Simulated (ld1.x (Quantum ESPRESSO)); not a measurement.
# An ultrasoft potential for Tm, from input to tests

Do these settings give a usable potential? It is generated, then checked for transferability, scattering, ghosts and hardness.

The numbers are computed with ld1.x (Quantum ESPRESSO) 7.5 (PBEsol, scalar-relativistic, spin-unpolarised reference atom).

**1. Settings**

Typed settings, in words:

```json
{
  "element": "thulium (Tm, Z = 69)",
  "type": "ultrasoft",
  "frozen core": "[Kr] 4d10",
  "valence charge": "23",
  "reference configuration": "4f13 5s2 5p6 5d0 6s2 6p0",
  "partial waves": "5s (bound): rcut 1.75, rcutus 2.30 bohr; 6s (bound): rcut 1.75, rcutus 2.30 bohr; 5p (bound): rcut 2.00, rcutus 2.75 bohr; 6p (bound, empty): rcut 2.00, rcutus 2.75 bohr; 5d (bound, empty): rcut 1.95, rcutus 2.40 bohr; 5d channel at 2.1 Ry: rcut 1.95, rcutus 2.40 bohr; 4f (bound): rcut 1.20, rcutus 1.40 bohr; 4f channel at 0.15 Ry: rcut 1.20, rcutus 1.40 bohr",
  "local potential": "all-electron potential smoothed inside 1.45 bohr (lloc = -1)",
  "core correction": "Bessel-smoothed model core inside 1.20 bohr",
  "augmentation charge": "built from norm-conserving waves at rcut, not smoothed further"
}
```

The outer shells as boxes (Hund's rule for the drawing; the calculation is spin-unpolarised):

```
[Kr] core
4d [↑↓][↑↓][↑↓][↑↓][↑↓]
4f [↑↓][↑↓][↑↓][↑↓][↑↓][↑↓][↑ ]
5s [↑↓]
5p [↑↓][↑↓][↑↓]
5d [  ][  ][  ][  ][  ]
6s [↑↓]
6p [  ][  ][  ]
```

An earlier all-electron run gives the scale for the radii.

All-electron outer shells of the reference configuration (PBEsol, scalar-relativistic, ld1.x):

```
shell  level (eV)  outermost node (bohr)  outermost maximum (bohr)
   4p     -325.97                   0.26                      0.49
   4d     -171.48                   0.24                      0.50
   5s      -53.42                   0.59                      1.10
   5p      -26.94                   0.64                      1.26
   6s       -3.89                   1.49                      3.33
   4f       -3.14                      –                      0.50
   6p       -1.10                   1.84                      4.67
   5d       -0.80                   0.72                      2.10
```

**2. Generation**

The input, Tm.in:

```
 &input
   title='Tm', zed=69., rel=1, dft='PBESOL', iswitch=3,
   config='[Xe] 4f13 5d0 6s2 6p0',
   nld=4, rlderiv=3.00, eminld=-6.0, emaxld=5.0, deld=0.02
 /
 &inputp
   pseudotype=3, tm=.true., lloc=-1, rcloc=1.45,
   nlcc=.true., new_core_ps=.true., rcore=1.20,
   file_pseudopw='Tm.UPF', file_wfcaegen='ae.wfc', file_wfcncgen='nc.wfc', file_beta='beta', file_chi='chi', file_wfcusgen='us.wfc'
 /
8
5S  1  0   2.00   0.00  1.75  2.30  0.0
6S  2  0   2.00   0.00  1.75  2.30  0.0
5P  2  1   6.00   0.00  2.00  2.75  0.0
6P  3  1   0.00   0.00  2.00  2.75  0.0
5D  3  2   0.00   0.00  1.95  2.40  0.0
5D  3  2   0.00   2.10  1.95  2.40  0.0
4F  4  3  13.00   0.00  1.20  1.40  0.0
4F  4  3   0.00   0.15  1.20  1.40  0.0
 &test
   configts(1)='4f13 5s2 5p6 5d0 6s2 6p0'
 /
```

Launch:

```sh
$ ld1.x < Tm.in > Tm.out
```

Output in Tm.out (without the banner and most projector matrices):

```text
     Program LD1 v.7.5
     --------------------------- All-electron run ----------------------------

     Tm
     scalar relativistic calculation

     atomic number is 69.00
     dft =PBESOL   lsd =0 sic =0 latt =0  beta=0.20 tr2=1.0E-14
     Exchange-correlation= PBESOL
                           (   1   4  10   8   0   0   0)
     mesh =1269 r(mesh) = 101.07810 a.u. xmin = -7.00 dx = 0.01250
     1 Ry =  13.60569312 eV, c = 137.03599908

     n l     nl                  e(Ry)          e(Ha)          e(eV)
     1 0     1S 1( 2.00)     -4356.1639     -2178.0819    -59268.6290
     2 0     2S 1( 2.00)      -734.9716      -367.4858     -9999.7985
     2 1     2P 1( 6.00)      -648.9680      -324.4840     -8829.6601
     3 0     3S 1( 2.00)      -165.1639       -82.5819     -2247.1691
     3 1     3P 1( 6.00)      -139.1267       -69.5634     -1892.9157
     4 0     4S 1( 2.00)       -32.5141       -16.2571      -442.3770
     4 1     4P 1( 6.00)       -23.9586       -11.9793      -325.9733
     3 2     3D 1(10.00)      -106.9820       -53.4910     -1455.5644
     5 0     5S 1( 2.00)        -3.9264        -1.9632       -53.4213
     5 1     5P 1( 6.00)        -1.9798        -0.9899       -26.9362
     4 2     4D 1(10.00)       -12.6034        -6.3017      -171.4787
     4 3     4F 1(13.00)        -0.2306        -0.1153        -3.1375
     5 2     5D 1( 0.00)        -0.0590        -0.0295        -0.8029
     6 0     6S 1( 2.00)        -0.2860        -0.1430        -3.8919
     6 1     6P 1( 0.00)        -0.0808        -0.0404        -1.0987

     final scf error:  2.8E-15 reached in  34 iterations

     Etot =  -27126.386792 Ry,  -13563.193396 Ha, -369073.294224 eV

     Ekin =   29486.387552 Ry,   14743.193776 Ha,  401182.740335 eV
     Encl =  -66686.233853 Ry,  -33343.116926 Ha, -907312.433327 eV
     Eh   =   10635.161712 Ry,    5317.580856 Ha,  144698.746561 eV
     Exc  =    -561.702202 Ry,    -280.851101 Ha,   -7642.347793 eV

     normalization and overlap integrals

     s(1S/1S) =  1.000000  <r> =   0.0200  <r2> =    0.0005  r(max) =   0.0126
     s(2S/2S) =  1.000000  <r> =   0.0849  <r2> =    0.0085  r(max) =   0.0718
     s(2P/2P) =  1.000000  <r> =   0.0754  <r2> =    0.0069  r(max) =   0.0588
     s(3S/3S) =  1.000000  <r> =   0.2210  <r2> =    0.0558  r(max) =   0.2026
     s(3P/3P) =  1.000000  <r> =   0.2204  <r2> =    0.0563  r(max) =   0.2001
     s(4S/4S) =  1.000000  <r> =   0.4979  <r2> =    0.2800  r(max) =   0.4623
     s(4P/4P) =  1.000000  <r> =   0.5286  <r2> =    0.3180  r(max) =   0.4860
     s(3D/3D) =  1.000000  <r> =   0.1999  <r2> =    0.0469  r(max) =   0.1638
     s(5S/5S) =  1.000000  <r> =   1.2301  <r2> =    1.7066  r(max) =   1.0952
     s(5P/5P) =  1.000000  <r> =   1.4734  <r2> =    2.4817  r(max) =   1.2566
     s(4D/4D) =  1.000000  <r> =   0.5718  <r2> =    0.3798  r(max) =   0.4983
     s(4F/4F) =  1.000001  <r> =   0.8111  <r2> =    0.9287  r(max) =   0.4983
     s(5D/5D) =  1.000000  <r> =   3.7196  <r2> =   18.3534  r(max) =   2.0978
     s(6S/6S) =  1.000000  <r> =   3.9540  <r2> =   17.8552  r(max) =   3.3314
     s(6P/6P) =  1.000000  <r> =   5.8078  <r2> =   39.2421  r(max) =   4.6688

     ------------------------ End of All-electron run ------------------------

     --------------------- Generating US pseudopotential ---------------------

      Generating local potential from pseudized AE potential:
      Matching radius rcloc =   1.4500

      Local pseudo, rcloc= 1.442 Estimated cut-off energy=    12.02 Ry

      Computing core charge for nlcc:

       r > 1.21 : true rho core
      Core charge pseudized with two Bessel functions
      Integrated core pseudo-charge :   5.94

      Wfc   5S  rcut= 1.761  Using Troullier-Martins method
      Wfc-us  5S rcutus= 2.318  Estimated cut-off energy=    10.63 Ry

      Wfc   6S  rcut= 1.761  Using Troullier-Martins method
      Wfc-us  6S rcutus= 2.318  Estimated cut-off energy=    21.67 Ry

      Wfc   5P  rcut= 1.995  Using Troullier-Martins method
      Wfc-us  5P rcutus= 2.762  Estimated cut-off energy=    11.45 Ry

      Wfc   6P  rcut= 1.995  Using Troullier-Martins method
      Wfc-us  6P rcutus= 2.762  Estimated cut-off energy=    21.52 Ry

      Wfc   5D  rcut= 1.946  Using Troullier-Martins method
      Wfc-us  5D rcutus= 2.377  Estimated cut-off energy=    19.74 Ry

      Wfc   5D  rcut= 1.946  Using Troullier-Martins method
      Wfc-us  5D rcutus= 2.377  Estimated cut-off energy=    33.49 Ry

      Wfc   4F  rcut= 1.210  Using Troullier-Martins method
      Wfc-us  4F rcutus= 1.406  Estimated cut-off energy=    80.66 Ry

      Wfc   4F  rcut= 1.210  Using Troullier-Martins method
      Wfc-us  4F rcutus= 1.406  Estimated cut-off energy=    88.94 Ry

     ------------------- End of pseudopotential generation -------------------

     [... the all-electron block is printed once more ...]


     Computing logarithmic derivative in   2.99566
     Computing logarithmic derivative in   2.99566
     Computing the partial wave expansion
     R is outside the sphere for l=    0 j= 0.00
     R is outside the sphere for l=    0 j= 0.00
     R is outside the sphere for l=    1 j= 0.00
     R is outside the sphere for l=    1 j= 0.00
     R is outside the sphere for l=    2 j= 0.00
     R is outside the sphere for l=    2 j= 0.00
     R is outside the sphere for l=    3 j= 0.00
     R is outside the sphere for l=    3 j= 0.00

     ---------------------- Testing the pseudopotential ----------------------

     Tm
     scalar relativistic calculation

     atomic number is 69.00   valence charge is 23.00
     dft =PBESOL   lsd =0 sic =0 latt =0  beta=0.20 tr2=1.0E-14
     mesh =1269 r(mesh) = 101.07810 xmin = -7.00 dx = 0.01250

     n l     nl             e AE (Ry)        e PS (Ry)    De AE-PS (Ry)
     4 3     4F   1(13.00)       -0.23060       -0.28578        0.05518  !
     1 0     5S   1( 2.00)       -3.92639       -3.96793        0.04153  !
     2 1     5P   1( 6.00)       -1.97978       -2.02041        0.04064  !
     3 2     5D   1( 0.00)       -0.05901       -0.07672        0.01770  !
     2 0     6S   1( 2.00)       -0.28605       -0.26005       -0.02600  !
     3 1     6P   1( 0.00)       -0.08075       -0.08346        0.00271

     eps = 8.8E-15  iter = 20

     Etot =  -27126.386792 Ry,  -13563.193396 Ha, -369073.294224 eV
     Etotps =  -438.340368 Ry,    -219.170184 Ha,   -5963.924528 eV

     Ekin =      71.043727 Ry,      35.521864 Ha,     966.599152 eV
     Encl =   -1014.741767 Ry,    -507.370883 Ha,  -13806.265074 eV
     Ehrt =     411.573476 Ry,     205.786738 Ha,    5599.742416 eV
     Ecxc =     -58.722137 Ry,     -29.361069 Ha,    -798.955382 eV
     (Ecc =     -11.343040 Ry,      -5.671520 Ha,    -154.329918 eV)
     Epseu=     152.506333 Ry,      76.253166 Ha,    2074.954360 eV

     ---------------------- End of pseudopotential test ----------------------
```

Wall time 3.3 s (1 thread of Neoverse-V1, shared host). (Generation and the later configuration tests together.)

Partial waves on a coarse radial grid (AE all-electron, PS pseudo):

```
r (bohr)    6s AE    6s PS    5d AE   5d PS
   0.138   0.0880   0.2175   0.1207  0.0010
   0.275  -0.0469   0.4108  -0.0681  0.0076
   0.413  -0.1476   0.5631  -0.1879  0.0247
   0.550  -0.0319   0.6587  -0.1445  0.0547
   0.688   0.1226   0.6926  -0.0273  0.0987
   0.825   0.2206   0.6662   0.0997  0.1540
   0.963   0.2488   0.5877   0.2125  0.2175
   1.100   0.2214   0.4718   0.3025  0.2832
   1.238   0.1578   0.3330   0.3717  0.3465
   1.375   0.0755   0.1888   0.4219  0.4016
   1.513  -0.0147   0.0503   0.4576  0.4461
   1.650  -0.1035  -0.0720   0.4814  0.4776
   1.788  -0.1873  -0.1757   0.4964  0.4972
   1.925  -0.2622  -0.2598   0.5045  0.5067
   2.062  -0.3278  -0.3279   0.5076  0.5091
   2.200  -0.3842  -0.3843   0.5071  0.5075
   2.338  -0.4312  -0.4312   0.5039  0.5039
   2.475  -0.4693  -0.4693   0.4990  0.4990
   2.613  -0.4997  -0.4997   0.4927  0.4927
   2.750  -0.5230  -0.5230   0.4856  0.4856
   2.888  -0.5402  -0.5402   0.4779  0.4779
   3.025  -0.5518  -0.5518   0.4698  0.4698
   3.162  -0.5587  -0.5587   0.4615  0.4615
   3.300  -0.5612  -0.5612   0.4528  0.4528
   3.438  -0.5600  -0.5600   0.4438  0.4438
   3.575  -0.5555  -0.5555   0.4347  0.4347
```

[end of part 1 of 2]
